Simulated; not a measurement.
# InH2Br: two vibrations frozen in

How does the energy of BrH2In, SMILES [Br][InH2] change over two coordinates at once? A grid of runs gives the map.

Computed with an electronic-structure code. Level: RHF-MP2, frozen core/def2-TZVP.

**1. Starting geometry**

SMILES `[Br][InH2]`, 4 atoms, charge 0, spin multiplicity 1.

Atoms are counted from 1 here; the program's logs count them from 0.

Bond lengths: Br1–In2 2.525 Å, In2–H3 1.728 Å, In2–H4 1.728 Å. Angles: Br1–In2–H3 112.5°, Br1–In2–H4 112.4°, H3–In2–H4 135.1°.

As a file:

```
atom    x (Å)    y (Å)    z (Å)
 Br1  -1.7970   0.6618  -1.1039
 In2   0.2597  -0.1069   0.1434
  H3   0.5514  -1.7997  -0.0445
  H4   1.0415   1.1844   0.9846
```

**2. Geometry optimisation**

File input.yaml:

```yaml
crystal:
  periodic: [false, false, false]
  atoms:
    - { symbol: Br, position_ang: [-1.796987, 0.661791, -1.103856] }
    - { symbol: In, position_ang: [0.259683, -0.106854, 0.143406] }
    - { symbol: H, position_ang: [0.551387, -1.799677, -0.044486] }
    - { symbol: H, position_ang: [1.041516, 1.18444, 0.984636] }
basis:
  gaussian: { orbitals: def2-TZVP }
hamiltonian:
  xc: hf
output:
  forces: true
correlation:
  method: mp2
relax:
  f_tol: 0.003
  max_steps: 120
```

Command:

```
> dft run input.yaml --threads 1 --pin off --max-ram 2560MiB --backend cpu --events-out ev --progress --plain --runs-dir out
```

The program printed, shortened:

```text
Warning: RAYON_NUM_THREADS=1 ignored (pool sized by the plan → 1); use --threads N
[...]
Functional definition: HF
[...]
980 factors; integrals over basis functions are off by at most 2.8e-4 eV
[...]
mean field -75180.48729726 eV, -2762.8319490099 hartree, gradient 1.4e-6 eV, S^2 0.000000; 0 other end points of the search recorded, 0 dependent functions left out
13 core orbitals not correlated: weight in the atoms' cores, before any rotation towards them, 1.000 or more for the frozen orbitals, at most 0.000 for the correlated occupied ones
reference -75180.48729726 eV, -2762.8319490099 hartree; 16, 16 occupied and 81, 81 virtual orbitals, 980 factors
second order -15.08963561 eV of doubles, -0.00000000 eV of singles
[...]
relax step   1: F+E_penalty+E_count = -75195.57693288 eV  Δ(F+E_penalty+E_count) = +0.000e0 eV  max|allowed force component| = 5.330e-1 eV/Å  Δτ_max = 0.0000 Å  (52 SCF iters, accepted)
[...]
relax step   4: F+E_penalty+E_count = -75195.61763467 eV  Δ(F+E_penalty+E_count) = -8.312e-5 eV  max|allowed force component| = 3.964e-3 eV/Å  Δτ_max = 0.0018 Å  (34 SCF iters, accepted)
[...]
relax step   5: F+E_penalty+E_count = -75195.61763589 eV  Δ(F+E_penalty+E_count) = -1.217e-6 eV  max|allowed force component| = 1.029e-4 eV/Å  Δτ_max = 0.0003 Å  (33 SCF iters, accepted)
[...]
980 factors; integrals over basis functions are off by at most 3.0e-4 eV
[...]
mean field -75180.47474477 eV, -2762.8314877142 hartree, gradient 1.2e-6 eV, S^2 0.000000; 1 other end points of the search recorded, 0 dependent functions left out
13 core orbitals not correlated: weight in the atoms' cores, before any rotation towards them, 1.000 or more for the frozen orbitals, at most 0.000 for the correlated occupied ones
reference -75180.47474477 eV, -2762.8314877142 hartree; 16, 16 occupied and 81, 81 virtual orbitals, 980 factors
second order -15.14289112 eV of doubles, -0.00000000 eV of singles
[...]
Total energy: -75195.61763589 eV, -2763.3879786987 hartree
Atom 0 at    -1.760838     0.648115    -1.082099 Å, force     0.000036    -0.000014     0.000021 eV/Å
Atom 1 at     0.245817    -0.101739     0.135667 Å, force     0.000103    -0.000038     0.000066 eV/Å
Atom 2 at     0.546445    -1.756714    -0.038261 Å, force    -0.000071     0.000017    -0.000047 eV/Å
Atom 3 at     1.024175     1.150037     0.964393 Å, force    -0.000068     0.000034    -0.000041 eV/Å
Dipole moment:     0.464162    -0.173450     0.281683 e Å
Checks for a lower state left out: cluster_reference
```

It took 21 s on 1 thread of Intel Xeon 6975P-C (Granite Rapids), shared host; peak memory 0.28 GiB.

Step by step:

```
step  energy from step 1 (eV)  largest force component (eV/Å)
   1                   0.0000                          0.5330
   2                  -0.0228                          0.3896
   3                  -0.0406                          0.0336
   4                  -0.0407                          0.0040
   5                  -0.0407                          0.0001
```

Bonds that changed most:

```
   bond  before (Å)  after (Å)  change (Å)
Br1–In2       2.525      2.464      -0.061
 In2–H4       1.728      1.691      -0.037
 In2–H3       1.728      1.691      -0.037
```

**3. Reference: InH2Br by itself**

File input.yaml:

```yaml
crystal:
  periodic: [false, false, false]
  atoms:
    - { symbol: Br, position_ang: [-1.760838, 0.648115, -1.082099] }
    - { symbol: In, position_ang: [0.245817, -0.101739, 0.135667] }
    - { symbol: H, position_ang: [0.546445, -1.756714, -0.038261] }
    - { symbol: H, position_ang: [1.024175, 1.150037, 0.964393] }
basis:
  gaussian: { orbitals: def2-TZVP }
hamiltonian:
  xc: hf
correlation:
  method: mp2
phonons: {}
```

Command:

```
> dft run input.yaml --threads 1 --pin off --max-ram 2560MiB --backend cpu --events-out ev --progress --plain --runs-dir out
```

The program printed, shortened:

```text
Warning: RAYON_NUM_THREADS=1 ignored (pool sized by the plan → 1); use --threads N
[...]
[... 1 set-up line as earlier in the session ...]
[...]
981 factors; integrals over basis functions are off by at most 2.7e-4 eV
[...]
mean field -75180.47474385 eV, -2762.8314876804 hartree, gradient 1.2e-6 eV, S^2 0.000000; 0 other end points of the search recorded, 0 dependent functions left out
13 core orbitals not correlated: weight in the atoms' cores, before any rotation towards them, 1.000 or more for the frozen orbitals, at most 0.000 for the correlated occupied ones
reference -75180.47474385 eV, -2762.8314876804 hartree; 16, 16 occupied and 81, 81 virtual orbitals, 981 factors
second order -15.14289119 eV of doubles, -0.00000000 eV of singles
[...]
981 factors; integrals over basis functions are off by at most 2.7e-4 eV
[...]
13 core orbitals not correlated: weight in the atoms' cores, before any rotation towards them, 1.000 or more for the frozen orbitals, at most 0.000 for the correlated occupied ones
reference -75180.47411539 eV, -2762.8314645850 hartree; 16, 16 occupied and 81, 81 virtual orbitals, 981 factors
second order -15.14349659 eV of doubles, -0.00000000 eV of singles
[...]
Total energy: -75195.61763503 eV, -2763.3879786672 hartree
Atom 0 at    -1.760838     0.648115    -1.082099 Å, force     0.000034    -0.000013     0.000021 eV/Å
Atom 1 at     0.245817    -0.101739     0.135667 Å, force     0.000105    -0.000039     0.000063 eV/Å
Atom 2 at     0.546445    -1.756714    -0.038261 Å, force    -0.000071     0.000016    -0.000046 eV/Å
Atom 3 at     1.024175     1.150037     0.964393 Å, force    -0.000068     0.000036    -0.000039 eV/Å
Dipole moment:     0.464162    -0.173450     0.281683 e Å
Vibrations: 258.22 409.24 557.99 591.87 1967.93 1973.90 cm⁻¹, zero-point energy 0.357021 eV
Checks for a lower state left out: cluster_reference
```

It took 28 s on 1 thread of Intel Xeon 6975P-C (Granite Rapids), shared host; peak memory 0.28 GiB.

**4. The grid**

- normal mode 1 (258 cm⁻¹): 13 values from −2.86 to 2.86 amu½·Å
- normal mode 3 (558 cm⁻¹): 13 values from −0.648 to 0.648 amu½·Å

Nothing else is relaxed (straight displacements along the two mass-weighted modes). Energies count from the relaxed molecule at the same level. Points are written as (first, second).

The patterns, per unit of each coordinate (Å):

```
atom      x1      y1      z1      x2      y2      z2
 Br1  -0.070   0.026  -0.042  -0.003  -0.001   0.004
 In2   0.049  -0.018   0.030   0.009   0.003  -0.012
  H3  -0.009  -0.019  -0.010  -0.388  -0.129   0.560
  H4  -0.002   0.023   0.004  -0.388  -0.129   0.560
```

Of the runs on the grid, 3 are shown in the steps below; the others differ only in the two coordinates.

**5. Point (−1.43 amu½·Å, 0.108 amu½·Å)**

File input.yaml:

```yaml
crystal:
  periodic: [false, false, false]
  atoms:
    - { symbol: Br, position_ang: [-1.661356, 0.610739, -1.021143] }
    - { symbol: In, position_ang: [0.177193, -0.075434, 0.092104] }
    - { symbol: H, position_ang: [0.516703, -1.744098, 0.036941] }
    - { symbol: H, position_ang: [0.984775, 1.103896, 1.019327] }
basis:
  gaussian: { orbitals: def2-TZVP }
hamiltonian:
  xc: hf
output:
  forces: true
correlation:
  method: mp2
```

Command:

```
> dft run input.yaml --threads 1 --pin off --max-ram 2560MiB --backend cpu --events-out ev --progress --plain --runs-dir out
```

The program printed, shortened:

```text
Warning: RAYON_NUM_THREADS=1 ignored (pool sized by the plan → 1); use --threads N
[...]
[... 1 set-up line as earlier in the session ...]
[...]
913 factors; integrals over basis functions are off by at most 6.3e-4 eV
[...]
mean field -75180.01649951 eV, -2762.8146475117 hartree, gradient 1.6e-6 eV, S^2 0.000000; 0 other end points of the search recorded, 0 dependent functions left out
13 core orbitals not correlated: weight in the atoms' cores, before any rotation towards them, 1.000 or more for the frozen orbitals, at most 0.000 for the correlated occupied ones
reference -75180.01649951 eV, -2762.8146475117 hartree; 16, 16 occupied and 81, 81 virtual orbitals, 913 factors
second order -15.25985673 eV of doubles, -0.00000000 eV of singles
[...]
Total energy: -75195.27635624 eV, -2763.3754369030 hartree
Atom 0 at    -1.661356     0.610739    -1.021143 Å, force    -2.988352     1.137692    -1.874387 eV/Å
Atom 1 at     0.177193    -0.075434     0.092104 Å, force     2.917609    -1.179308     2.028743 eV/Å
Atom 2 at     0.516703    -1.744098     0.036941 Å, force     0.041796     0.059899    -0.063694 eV/Å
Atom 3 at     0.984775     1.103896     1.019327 Å, force     0.028947    -0.018283    -0.090662 eV/Å
Dipole moment:     0.258100    -0.082256     0.115490 e Å
```

It took 3.1 s on 1 thread of Intel Xeon 6975P-C (Granite Rapids), shared host; peak memory 0.25 GiB.

Energy on the map's scale: 0.34 eV.

**6. Grid point (2.38 amu½·Å, 0.540 amu½·Å)**

File input.yaml:

```yaml
crystal:
  periodic: [false, false, false]
  atoms:
    - { symbol: Br, position_ang: [-1.92854, 0.709776, -1.180953] }
    - { symbol: In, position_ang: [0.366427, -0.143503, 0.199277] }
    - { symbol: H, position_ang: [0.316151, -1.871009, 0.240136] }
    - { symbol: H, position_ang: [0.809976, 1.133673, 1.27657] }
basis:
  gaussian: { orbitals: def2-TZVP }
hamiltonian:
  xc: hf
output:
  forces: true
correlation:
  method: mp2
```

Command:

```
> dft run input.yaml --threads 1 --pin off --max-ram 2560MiB --backend cpu --events-out ev --progress --plain --runs-dir out
```

The program printed, shortened:

```text
Warning: RAYON_NUM_THREADS=1 ignored (pool sized by the plan → 1); use --threads N
[...]
[... 1 set-up line as earlier in the session ...]
[...]
911 factors; integrals over basis functions are off by at most 1.1e-3 eV
[...]
mean field -75179.96877670 eV, -2762.8128937307 hartree, gradient 2.0e-6 eV, S^2 0.000000; 0 other end points of the search recorded, 0 dependent functions left out
13 core orbitals not correlated: weight in the atoms' cores, before any rotation towards them, 1.000 or more for the frozen orbitals, at most 0.000 for the correlated occupied ones
reference -75179.96877670 eV, -2762.8128937307 hartree; 16, 16 occupied and 81, 81 virtual orbitals, 911 factors
second order -15.00603480 eV of doubles, -0.00000000 eV of singles
[...]
Total energy: -75194.97481150 eV, -2763.3643553379 hartree
Atom 0 at    -1.928540     0.709776    -1.180953 Å, force     1.776687    -0.595087     0.878660 eV/Å
Atom 1 at     0.366427    -0.143503     0.199277 Å, force    -2.233130     0.353377     0.039548 eV/Å
Atom 2 at     0.316151    -1.871009     0.240136 Å, force     0.301623     0.567465    -0.305051 eV/Å
Atom 3 at     0.809976     1.133673     1.276570 Å, force     0.154820    -0.325756    -0.613158 eV/Å
Dipole moment:     0.935550    -0.289516     0.393565 e Å
```

Wall time 3 s (1 thread of Intel Xeon 6975P-C (Granite Rapids), shared host); peak memory 0.25 GiB.

That is 0.64 eV from the zero.

**7. Grid point (0.00 amu½·Å, 0.000 amu½·Å)**

File input.yaml:

```yaml
crystal:
  periodic: [false, false, false]
  atoms:
    - { symbol: Br, position_ang: [-1.760838, 0.648115, -1.082099] }
    - { symbol: In, position_ang: [0.245817, -0.101739, 0.135667] }
    - { symbol: H, position_ang: [0.546445, -1.756714, -0.038261] }
    - { symbol: H, position_ang: [1.024175, 1.150037, 0.964393] }
basis:
  gaussian: { orbitals: def2-TZVP }
hamiltonian:
  xc: hf
output:
  forces: true
correlation:
  method: mp2
```

Command:

```
> dft run input.yaml --threads 1 --pin off --max-ram 2560MiB --backend cpu --events-out ev --progress --plain --runs-dir out
```

The program printed, shortened:

```text
Warning: RAYON_NUM_THREADS=1 ignored (pool sized by the plan → 1); use --threads N
[...]
[... 1 set-up line as earlier in the session ...]
[...]
915 factors; integrals over basis functions are off by at most 8.9e-4 eV
[...]
mean field -75180.47473281 eV, -2762.8314872745 hartree, gradient 2.8e-6 eV, S^2 0.000000; 0 other end points of the search recorded, 0 dependent functions left out
13 core orbitals not correlated: weight in the atoms' cores, before any rotation towards them, 1.000 or more for the frozen orbitals, at most 0.000 for the correlated occupied ones
reference -75180.47473281 eV, -2762.8314872745 hartree; 16, 16 occupied and 81, 81 virtual orbitals, 915 factors
second order -15.14287695 eV of doubles, -0.00000000 eV of singles
[...]
Total energy: -75195.61760975 eV, -2763.3879777381 hartree
Atom 0 at    -1.760838     0.648115    -1.082099 Å, force     0.000026    -0.000010     0.000016 eV/Å
Atom 1 at     0.245817    -0.101739     0.135667 Å, force     0.000107    -0.000040     0.000065 eV/Å
Atom 2 at     0.546445    -1.756714    -0.038261 Å, force    -0.000069     0.000007    -0.000047 eV/Å
Atom 3 at     1.024175     1.150037     0.964393 Å, force    -0.000064     0.000043    -0.000034 eV/Å
Dipole moment:     0.464163    -0.173450     0.281684 e Å
```

Run time: 3 s. Hardware: 1 thread of Intel Xeon 6975P-C (Granite Rapids), shared host; peak memory 0.25 GiB.

Energy on the map's scale: 0.00 eV.

**8. All points together**

91 points were computed, 78 more follow by symmetry. Energies in eV, from the relaxed molecule at the same level:

```csv
"normal mode 3 (558 cm⁻¹) (amu½·Å) ↓, normal mode 1 (258 cm⁻¹) (amu½·Å) →",−2.86,−2.38,−1.90,−1.43,−0.95,−0.48,0.00,0.48,0.95,1.43,1.90,2.38,2.86
0.648,2.10,1.41,0.92,0.60,0.40,0.29,0.26,0.29,0.36,0.46,0.59,0.73,0.89
0.540,2.02,1.32,0.84,0.51,0.31,0.21,0.18,0.21,0.28,0.38,0.50,0.64,0.80
0.432,1.95,1.26,0.77,0.45,0.25,0.14,0.11,0.14,0.21,0.31,0.43,0.57,0.72
0.324,1.90,1.21,0.72,0.40,0.20,0.09,0.06,0.09,0.16,0.26,0.38,0.52,0.67
0.216,1.86,1.17,0.69,0.36,0.16,0.06,0.03,0.05,0.12,0.22,0.34,0.48,0.63
0.108,1.84,1.15,0.67,0.34,0.14,0.04,0.01,0.03,0.10,0.20,0.32,0.46,0.61
0.000,1.84,1.14,0.66,0.33,0.13,0.03,0.00,0.03,0.09,0.19,0.31,0.45,0.60
−0.108,1.84,1.15,0.67,0.34,0.14,0.04,0.01,0.03,0.10,0.20,0.32,0.46,0.61
−0.216,1.86,1.17,0.69,0.36,0.16,0.06,0.03,0.05,0.12,0.22,0.34,0.48,0.63
−0.324,1.90,1.21,0.72,0.40,0.20,0.09,0.06,0.09,0.16,0.26,0.38,0.52,0.67
−0.432,1.95,1.26,0.77,0.45,0.25,0.14,0.11,0.14,0.21,0.31,0.43,0.57,0.72
−0.540,2.02,1.32,0.84,0.51,0.31,0.21,0.18,0.21,0.28,0.38,0.50,0.64,0.80
−0.648,2.10,1.41,0.92,0.60,0.40,0.29,0.26,0.29,0.36,0.46,0.59,0.73,0.89
```

The dipole moment (D) at each point:

```tsv
normal mode 3 (558 cm⁻¹) (amu½·Å) ↓, normal mode 1 (258 cm⁻¹) (amu½·Å) →	−2.86	−2.38	−1.90	−1.43	−0.95	−0.48	0.00	0.48	0.95	1.43	1.90	2.38	2.86
0.648	1.08	1.17	1.37	1.65	2.00	2.38	2.79	3.22	3.66	4.11	4.57	5.04	5.52
0.540	0.91	1.03	1.26	1.58	1.95	2.35	2.77	3.21	3.66	4.12	4.59	5.07	5.55
0.432	0.74	0.89	1.17	1.52	1.91	2.32	2.76	3.21	3.67	4.14	4.61	5.09	5.58
0.324	0.57	0.78	1.10	1.47	1.88	2.31	2.75	3.21	3.67	4.14	4.62	5.11	5.60
0.216	0.41	0.68	1.04	1.44	1.86	2.29	2.74	3.20	3.67	4.15	4.63	5.12	5.61
0.108	0.28	0.62	1.00	1.41	1.84	2.28	2.74	3.20	3.68	4.15	4.64	5.13	5.62
0.000	0.22	0.59	0.99	1.41	1.84	2.28	2.74	3.20	3.68	4.16	4.64	5.13	5.63
−0.108	0.28	0.62	1.00	1.41	1.84	2.28	2.74	3.20	3.68	4.15	4.64	5.13	5.62
−0.216	0.41	0.68	1.04	1.44	1.86	2.29	2.74	3.20	3.67	4.15	4.63	5.12	5.61
−0.324	0.57	0.78	1.10	1.47	1.88	2.31	2.75	3.21	3.67	4.14	4.62	5.11	5.60
−0.432	0.74	0.89	1.17	1.52	1.91	2.32	2.76	3.21	3.67	4.14	4.61	5.09	5.58
−0.540	0.91	1.03	1.26	1.58	1.95	2.35	2.77	3.21	3.66	4.12	4.59	5.07	5.55
−0.648	1.08	1.17	1.37	1.65	2.00	2.38	2.79	3.22	3.66	4.11	4.57	5.04	5.52
```

On the same grid, largest force on an atom (eV/Å):

```
normal mode 3 (558 cm⁻¹) (amu½·Å) ↓, normal mode 1 (258 cm⁻¹) (amu½·Å) →  −2.86  −2.38  −1.90  −1.43  −0.95  −0.48  0.00  0.48  0.95  1.43  1.90  2.38  2.86
                                                                   0.648   12.3    9.0    6.4    4.4    2.9    2.0   1.5   1.5   1.8   2.0   2.2   2.4   2.5
                                                                   0.540   12.2    8.8    6.2    4.2    2.7    1.7   1.2   1.3   1.6   1.9   2.1   2.3   2.4
                                                                   0.432   12.1    8.7    6.0    4.0    2.5    1.4   0.9   1.1   1.4   1.7   2.0   2.2   2.3
                                                                   0.324   12.0    8.6    5.9    3.9    2.3    1.2   0.7   0.9   1.3   1.7   1.9   2.1   2.2
                                                                   0.216   11.9    8.5    5.8    3.8    2.2    1.1   0.4   0.8   1.3   1.6   1.9   2.1   2.2
                                                                   0.108   11.8    8.4    5.8    3.7    2.2    1.0   0.2   0.7   1.2   1.6   1.9   2.0   2.2
                                                                   0.000   11.8    8.4    5.8    3.7    2.1    0.9   0.0   0.7   1.2   1.6   1.9   2.0   2.2
                                                                  −0.108   11.8    8.4    5.8    3.7    2.2    1.0   0.2   0.7   1.2   1.6   1.9   2.0   2.2
                                                                  −0.216   11.9    8.5    5.8    3.8    2.2    1.1   0.4   0.8   1.3   1.6   1.9   2.1   2.2
                                                                  −0.324   12.0    8.6    5.9    3.9    2.3    1.2   0.7   0.9   1.3   1.7   1.9   2.1   2.2
                                                                  −0.432   12.1    8.7    6.0    4.0    2.5    1.4   0.9   1.1   1.4   1.7   2.0   2.2   2.3
                                                                  −0.540   12.2    8.8    6.2    4.2    2.7    1.7   1.2   1.3   1.6   1.9   2.1   2.3   2.4
                                                                  −0.648   12.3    9.0    6.4    4.4    2.9    2.0   1.5   1.5   1.8   2.0   2.2   2.4   2.5
```

**9. Summary of results**

| quantity | value |
| --- | --- |
| lowest point | (0.00 amu½·Å, 0.000 amu½·Å), 0.00 eV |
| highest computed point | (−2.86 amu½·Å, −0.648 amu½·Å), 2.10 eV above the lowest |
| dipole moment (D) | 0.22 at (−2.86 amu½·Å, 0.000 amu½·Å) to 5.63 at (2.86 amu½·Å, 0.000 amu½·Å); 2.74 at the lowest point |
| largest force on an atom (eV/Å) | 0.0 at (0.00 amu½·Å, 0.000 amu½·Å) to 12.3 at (−2.86 amu½·Å, −0.648 amu½·Å); 0.0 at the lowest point |
| time for the whole task | 5.5 min on 1 thread, shared host |

In words: The lowest computed point is at (0.00 amu½·Å, 0.000 amu½·Å), 0.00 eV from the relaxed molecule at the same level. It is the only kind of minimum in the scanned range. The highest computed point, (−2.86 amu½·Å, −0.648 amu½·Å), lies 2.10 eV above the lowest. Round the minimum the two coordinates are nearly uncoupled.
